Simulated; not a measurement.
**Si2Ge: a closer look at a trial structure**

Aim: for this structure of Si2Ge, see whether it has a gap, which orbitals make up the states near it and how charge is shared, tighten the relaxation, test it by its phonons and get its elastic tensor.

Method: DFT PBE, scalar-relativistic, plane waves, PAW.

1 further run of the same task is left out (it didn't finish).

**1. The starting structure**

Symmetry: P-3m1, No. 164, trigonal system. Conventional cell: a = 3.930 Å, b = 3.930 Å, c = 9.618 Å, α = 90.00°, β = 90.00°, γ = 120.00°. Si (site symmetry 3m) is surrounded by 4 Si at 2.37 to 2.39 Å. Around Si (site symmetry 3m) lie 1 Si at 2.37 Å and 3 Ge at 2.41 Å. Ge (site symmetry 3m) is surrounded by 3 Si at 2.41 Å and 1 Ge at 2.49 Å.

Structure file:

```cif
data_structure
_symmetry_space_group_name_H-M 'P-3m1'
_symmetry_Int_Tables_number 164
_cell_length_a 3.9300
_cell_length_b 3.9300
_cell_length_c 9.6184
_cell_angle_alpha 90.000
_cell_angle_beta 90.000
_cell_angle_gamma 120.000
_cell_volume 128.65
loop_
_atom_site_label
_atom_site_type_symbol
_atom_site_symmetry_multiplicity
_atom_site_Wyckoff_symbol
_atom_site_fract_x
_atom_site_fract_y
_atom_site_fract_z
_atom_site_occupancy
Si1 Si 2 d 0.33333 0.66667 0.53985 1
Si2 Si 2 d 0.66667 0.33333 0.21420 1
Ge1 Ge 2 c 0.00000 0.00000 0.87071 1
```

It is the end of an earlier relaxation with the same method, from a generated guess; it is a trial structure. At a tolerance of 0.02 Å it has space group P-3m1 (No. 164); it has 21.44 Å³/atom, an uncorrected energy of +0.01 eV/atom over the elements.

**2. Bands, states and charges**

File input.yaml:

```yaml
crystal:
  lattice:
    - [3.9300151171, 0.0, 0.0]
    - [-1.9650075586, 3.4034929287, 0.0]
    - [0.0, 0.0, 9.6184463289]
  atoms:
    - { symbol: Si, position: [0.3333333333, 0.6666666667, 0.539850017] }
    - { symbol: Si, position: [0.6666666667, 0.3333333333, 0.2141958409] }
    - { symbol: Si, position: [0.3333333333, 0.6666666667, 0.7858041591] }
    - { symbol: Si, position: [0.6666666667, 0.3333333333, 0.460149983] }
    - { symbol: Ge, position: [0.0, 0.0, 0.8707140617] }
    - { symbol: Ge, position: [0.0, 0.0, 0.1292859383] }
basis:
  ecutwfc: 420
kpoints:
  mp_grid: { grid: [12, 12, 4] }
  band_path:
    path:
      - [[0.0, 0.0, 0.0], [0.5, 0.0, 0.0], [0.33333333, 0.33333333, 0.0], [0.0, 0.0, 0.0], [0.0, 0.0, 0.5], [0.5, 0.0, 0.5], [0.33333333, 0.33333333, 0.5], [0.0, 0.0, 0.5]]
      - [[0.5, 0.0, 0.5], [0.5, 0.0, 0.0]]
      - [[0.33333333, 0.33333333, 0.5], [0.33333333, 0.33333333, 0.0]]
    npoints: 14
hamiltonian:
  xc: pbe
scf:
  occupations: { method: gaussian, width: 0.02 }
  n_extra_bands: 15
output:
  forces: true
  stress: true
  eigenvalues: true
  populations: true
  dos: { projected: true, de: 0.02, nscf_kmesh: { grid: [18, 18, 6] } }
  bader: true
```

Started as:

```sh
dft run input.yaml --threads 1 --pin off --max-ram 2560MiB --backend cpu --events-out ev --progress --plain --runs-dir out
```

The log of the run:

```text
Warning: RAYON_NUM_THREADS=1 ignored (pool sized by the plan → 1); use --threads N
scf.n_extra_bands = 15 over 22 filled bands (N_el = 44.0): the run solves 37 bands
Engine: dft, aarch64-unknown-linux-gnu
Pseudopotentials: kind: paw
Pseudopotential: Si, paw, valence charge 4, recommended cutoff 420 eV (normal), Si.paw
Pseudopotential: Ge, paw, valence charge 14, recommended cutoff 420 eV (normal), Ge.paw
Functional definition: PBE
  parameter kappa = 0.804
  parameter beta = 0.06672455060314922
  exchange = pbe_x(kappa = kappa, mu = beta*pi^2/3)
  correlation = pbe_c(beta = beta)
Crystal: 6 atoms, lattice volume = 128.654 Å³
Basis set: ecut = 420 eV, 2553 PW (Γ), exchange–correlation on 54×54×144 points (8 copies of the dense FFT grid, shifted against one another)
Bands: 37, of which v1, the nominal top of the filled ones, is band 22 counted from 1 (21 counted from 0)
Symmetry: 12 space group operations
Space group: P-3m1 (ITA 164), of the structure as read, at distance tolerance 5.0e-5 Å
k-points: 69 of 576
Non-local potential: Si, projectors of the file, l = 0: 2, l = 1: 2, l = 2: 2
Non-local potential: Ge, projectors of the file, l = 0: 2, l = 1: 2, l = 2: 3, l = 3: 1
PAW form: soft (Blöchl's): semilocal exchange-correlation on the pseudo side does not see the compensation charge
PAW one-centre angular grid: Si, 110 points (default); XC on 64 Gauss nodes
PAW one-centre angular grid: Ge, 590 points (default); XC on 64 Gauss nodes
Initial density: superposition of atomic densities (neutral atoms: chi_scale 0, normalization atom), corrected by the library's trained network
Initial wavefunctions: pseudopotential atomic-orbital guess
Functional: x = pbe(κ = 0.804, μ = 0.2195149727645171), c = pbe(β = 0.06672455060314922)
SCF iter   1: F=—  HF=-11133.114075 eV  |F-HF|=—  |Δ(HF+E_count)|=         —  Δρ=1.41e-3  dr2=3.15e-3  ethr=1.77e-3  ⟨swp⟩=6.0  Hψ=12040  notcnv=0  defer=119
preconditioner: auto → Resta (q_TF=auto, 2.282 Å⁻¹)  ε∞=3.4  [insulator: Δε(μ)=0.594 eV  Ē_g=10.266 eV  σ=0.020 eV  W_gap=1.00  n_scr=36 (ndim 8)  ℏωp=16.0 eV  f_vac=0.000  D(μ)=0.00/eV (n_scr^D=0)  ε∞_Penn≈3.4]
SCF iter   2: F=—  HF=-11133.113398 eV  |F-HF|=—  |Δ(HF+E_count)|=   6.78e-4  Δρ=8.71e-4  dr2=8.85e-4  ethr=7.15e-6  ⟨swp⟩=2.0  Hψ=4839  notcnv=0  defer=423
SCF iter   3: F=—  HF=-11133.113438 eV  |F-HF|=—  |Δ(HF+E_count)|=   4.06e-5  Δρ=3.24e-4  dr2=1.71e-4  ethr=2.01e-6  ⟨swp⟩=2.0  Hψ=3502  notcnv=0  defer=423
SCF iter   4: F=—  HF=-11133.113397 eV  |F-HF|=—  |Δ(HF+E_count)|=   4.14e-5  Δρ=1.23e-4  dr2=2.45e-5  ethr=3.88e-7  ⟨swp⟩=2.0  Hψ=3342  notcnv=0  defer=423
SCF iter   5: F=—  HF=-11133.113367 eV  |F-HF|=—  |Δ(HF+E_count)|=   2.97e-5  Δρ=3.81e-5  dr2=1.75e-6  ethr=5.56e-8  ⟨swp⟩=2.0  Hψ=3466  notcnv=0  defer=423
SCF iter   6: F=—  HF=-11133.113370 eV  |F-HF|=—  |Δ(HF+E_count)|=   2.93e-6  Δρ=1.13e-5  dr2=1.42e-7  ethr=3.97e-9  ⟨swp⟩=2.0  Hψ=3507  notcnv=0  defer=423
SCF iter   7: F=-11133.113370 eV  HF=-11133.113370 eV  |F-HF|=7.20e-10  |Δ(HF+E_count)|=   4.25e-8  Δρ=2.96e-6  dr2=5.83e-9  ethr=2.27e-10  ⟨swp⟩=10.8  Hψ=12605  notcnv=0
SCF 1 converged in 7 iterations: F = -11133.113370 eV  dr2 = 5.83e-9
NSCF: frozen V_eff on 129 k-points
NSCF: frozen V_eff on 202 k-points
SCF converged after 7 iterations
Free energy (F): -11133.113370 eV
Harris-Foulkes:  -11133.113370 eV  (|F-HF|=7.20e-10)
Internal energy: -11133.113370 eV  (E = F + TS)
E sigma→0 (E₀):  -11133.113370 eV
Fermi energy:    7.100041 eV
--- Per-component energies (eV) ---
  E_band       = -311.049130
  E_kinetic    = 382.104241
  E_local      = -6463.234233  (includes V_loc(G=0)·N_el)
  E_nonlocal   = 940.926497
  E_hartree    = 2890.568357
  E_xc         = -370.904193
  E_vxc        = -314.924909  (∫ρ·V_xc dr)
  E_paw        = -6091.376074  (= ΣΔE_a)
  E_vpaw       = -637.063032  (= ΣTr[D̂ρ^β])
  E_aug_tail   = 0.000571  (compensation charges beyond the density's cutoff)
  E_ewald      = -2421.198536
  E_smearing   = -0.000000  (= −TS)
  E_closure    = -0.000000  (closes the sum)
  Σ components = -11133.113370   (vs F -11133.113370, Δ=0.00e0)
--- Forces (eV/Å), atoms counted from 1 ---
  atom   1  Si    -0.00000000     0.00000000    -0.00432275
  atom   2  Si    -0.00000000     0.00000000    -0.00397579
  atom   3  Si     0.00000000    -0.00000000     0.00397579
  atom   4  Si    -0.00000000    -0.00000000     0.00432275
  atom   5  Ge     0.00000000     0.00000000    -0.00185140
  atom   6  Ge     0.00000000    -0.00000000     0.00185140
  max |Σ_I F_I| component: 4.63e-17 eV/Å
--- Stress (GPa, compression-positive) ---
       -0.005582      -0.000000      -0.000000
       -0.000000      -0.005582       0.000000
       -0.000000       0.000000       0.021304
  P = ⅓ Tr σ = 0.0034 GPa (0.034 kbar)
--- Band table (eV; the first three rows and the last of 69) ---
  k-point 0: bands = ["-17.5858", "-17.5048", "-17.5048", "-17.4705", "-17.4705", "-17.4555", "-17.4555", "-17.4216", "-17.4216", "-17.3825", "-5.3079", "-4.0736", "-3.8719", "1.1553", "1.4341", "5.5793", "5.5793", "5.8597", "5.8597", "6.7431", "6.7988", "6.7988", "7.9399", "8.0483", "8.7043", "9.2601", "9.2601", "9.3256", "10.1959", "10.1959", "10.5323", "10.5323", "14.0126", "14.1991", "14.2729", "14.5515", "14.5515"]
  k-point 1: bands = ["-17.5858", "-17.5048", "-17.5048", "-17.4705", "-17.4705", "-17.4555", "-17.4555", "-17.4216", "-17.4216", "-17.3825", "-5.2278", "-4.5163", "-3.3942", "0.2119", "2.6634", "5.5171", "5.5171", "5.7761", "6.0131", "6.0131", "6.6539", "6.6539", "7.8060", "8.2802", "8.8883", "9.4521", "9.4521", "9.9291", "10.1703", "10.1703", "10.4422", "10.4422", "13.0307", "14.0931", "14.0931", "14.3064", "14.4917"]
  k-point 2: bands = ["-17.5858", "-17.5048", "-17.5048", "-17.4705", "-17.4705", "-17.4555", "-17.4555", "-17.4216", "-17.4216", "-17.3825", "-5.0678", "-4.8318", "-3.1014", "-0.2511", "3.9701", "4.4400", "5.4769", "5.4769", "6.2456", "6.2456", "6.4126", "6.4126", "7.7509", "8.5860", "8.6372", "9.7111", "9.7111", "10.1471", "10.1471", "10.2724", "10.2724", "10.9933", "11.9408", "13.9288", "13.9288", "14.2476", "14.4969"]
  k-point 68: bands = ["-17.5808", "-17.5078", "-17.5078", "-17.4670", "-17.4670", "-17.4513", "-17.4513", "-17.4232", "-17.4232", "-17.3755", "-2.6202", "-1.9702", "-1.9702", "-0.8866", "-0.0547", "-0.0547", "2.6868", "2.8884", "2.8884", "4.0189", "4.0189", "4.1358", "9.7776", "10.0526", "10.0526", "10.1094", "10.5631", "10.5631", "12.3910", "12.6893", "12.6893", "12.9646", "13.3894", "13.3894", "14.0103", "14.5335", "14.5335"]
--- Löwdin populations: 6 sites ---
  site symbol       q [e]
     0     Si      3.9663
     1     Si      3.9131
     2     Si      3.9131
     3     Si      3.9663
     4     Ge     14.0272
     5     Ge     14.0272
  spilling = 0.004247 (of n_electrons = 44.000000)
--- Bader charges: 6 sites ---
  site symbol  charge [e]  shift [e]
     0     Si      0.0056     0.0007
     1     Si      0.1856     0.0024
     2     Si      0.1856     0.0024
     3     Si      0.0056     0.0007
     4     Ge     -0.1912     0.0017
     5     Ge     -0.1912     0.0017
  estimated error of the sums over rays = 2.4e-4 e
```

It took 2.3 min on 1 thread of Arm Neoverse V2, shared host; peak memory 0.74 GiB.

Per atom:

| atom | Löwdin electrons | Bader charge (e) | Bader volume (Å³) |
| --- | --- | --- | --- |
| Si1 | 3.97 | +0.01 | 21.0 |
| Si2 | 3.91 | +0.19 | 20.1 |
| Si3 | 3.91 | +0.19 | 20.1 |
| Si4 | 3.97 | +0.01 | 21.0 |
| Ge5 | 14.03 | -0.19 | 23.2 |
| Ge6 | 14.03 | -0.19 | 23.2 |

The Löwdin counts miss 0.19 of the 44 electrons, which the atomic orbitals do not span, so they are no charges.

bands.tsv at the labelled points (eV, zero at the valence-band top; the bands nearest the gap):

| point | band 19 | band 20 | band 21 | band 22 | band 23 | band 24 | band 25 | band 26 |
| --- | --- | --- | --- | --- | --- | --- | --- | --- |
| Γ | -0.94 | -0.06 | 0.00 | 0.00 | 1.14 | 1.25 | 1.91 | 2.46 |
| M | -2.90 | -2.71 | -1.84 | -1.79 | 0.72 | 0.73 | 1.88 | 2.00 |
| K | -4.28 | -2.21 | -2.21 | -2.02 | 1.15 | 1.73 | 1.73 | 5.50 |
| Γ | -0.94 | -0.06 | 0.00 | 0.00 | 1.14 | 1.25 | 1.91 | 2.46 |
| A | -0.55 | -0.55 | -0.39 | -0.39 | 0.95 | 1.79 | 1.84 | 2.91 |
| L | -2.70 | -2.49 | -1.27 | -1.26 | 0.90 | 0.94 | 1.24 | 2.65 |
| H | -3.91 | -2.78 | -2.78 | -2.66 | 2.98 | 3.25 | 3.25 | 3.31 |
| A | -0.55 | -0.55 | -0.39 | -0.39 | 0.95 | 1.79 | 1.84 | 2.91 |
| L | -2.70 | -2.49 | -1.27 | -1.26 | 0.90 | 0.94 | 1.24 | 2.65 |
| M | -2.90 | -2.71 | -1.84 | -1.79 | 0.72 | 0.73 | 1.88 | 2.00 |
| H | -3.91 | -2.78 | -2.78 | -2.66 | 2.98 | 3.25 | 3.25 | 3.31 |
| K | -4.28 | -2.21 | -2.21 | -2.02 | 1.15 | 1.73 | 1.73 | 5.50 |

Highest filled and lowest empty level along the path:

```
distance (1/Å)  highest filled (eV)  lowest empty (eV)
          0.00                 0.00               1.14
          0.26                -0.39               1.95
          0.53                -1.29               1.19
          0.79                -1.73               0.69
          1.00                -1.83               0.75
          1.15                -1.97               0.88
          1.30                -1.98               1.08
          1.46                -2.02               1.15
          1.76                -1.26               1.69
          2.06                -0.45               2.43
          2.37                -0.06               1.69
          2.57                -0.01               1.11
          2.66                -0.11               1.02
          2.76                -0.26               0.97
          2.85                -0.39               0.95
          3.11                -0.37               1.71
          3.38                -0.86               0.93
          3.64                -1.22               0.93
          3.85                -1.30               1.08
          4.00                -1.57               1.90
          4.15                -2.09               2.53
          4.30                -2.66               2.98
          4.61                -2.01               1.88
          4.91                -1.46               1.78
          5.22                -0.41               1.55
          5.39                -1.27               0.90
          5.49                -1.35               0.82
          5.58                -1.53               0.73
          5.67                -1.75               0.71
          5.74                -2.63               2.68
          5.84                -2.41               1.93
          5.93                -2.15               1.37
          6.02                -2.02               1.15
```

Counts of states by energy window (eV from the valence-band top), total and by projection:

| from | to | total | Si 3s | Si 3p | Ge 4s | Ge 4p |
| --- | --- | --- | --- | --- | --- | --- |
| -8 | -7 | 1.19 | 0.37 | 0.37 | 0.31 | 0.13 |
| -7 | -6 | 2.51 | 0.90 | 0.87 | 0.24 | 0.48 |
| -6 | -5 | 1.05 | 0.34 | 0.38 | 0.13 | 0.20 |
| -5 | -4 | 1.24 | 0.19 | 0.67 | 0.08 | 0.28 |
| -4 | -3 | 3.44 | 0.19 | 2.18 | 0.09 | 0.95 |
| -3 | -2 | 4.29 | 0.15 | 2.69 | 0.06 | 1.35 |
| -2 | -1 | 3.37 | 0.06 | 2.05 | 0.03 | 1.19 |
| -1 | 0 | 0.90 | 0.01 | 0.54 | 0.01 | 0.33 |
| 0 | 1 | 0.28 | 0.06 | 0.12 | 0.03 | 0.04 |
| 1 | 2 | 2.80 | 0.49 | 1.17 | 0.33 | 0.48 |
| 2 | 3 | 3.81 | 0.65 | 1.63 | 0.30 | 0.70 |
| 3 | 4 | 4.76 | 0.44 | 2.15 | 0.16 | 1.11 |
| 4 | 5 | 3.77 | 0.25 | 1.58 | 0.11 | 0.82 |
| 5 | 6 | 3.54 | 0.27 | 1.34 | 0.10 | 0.71 |

Below -8 eV lie 26 or so more states.

(Continued in part 2 of 3.)
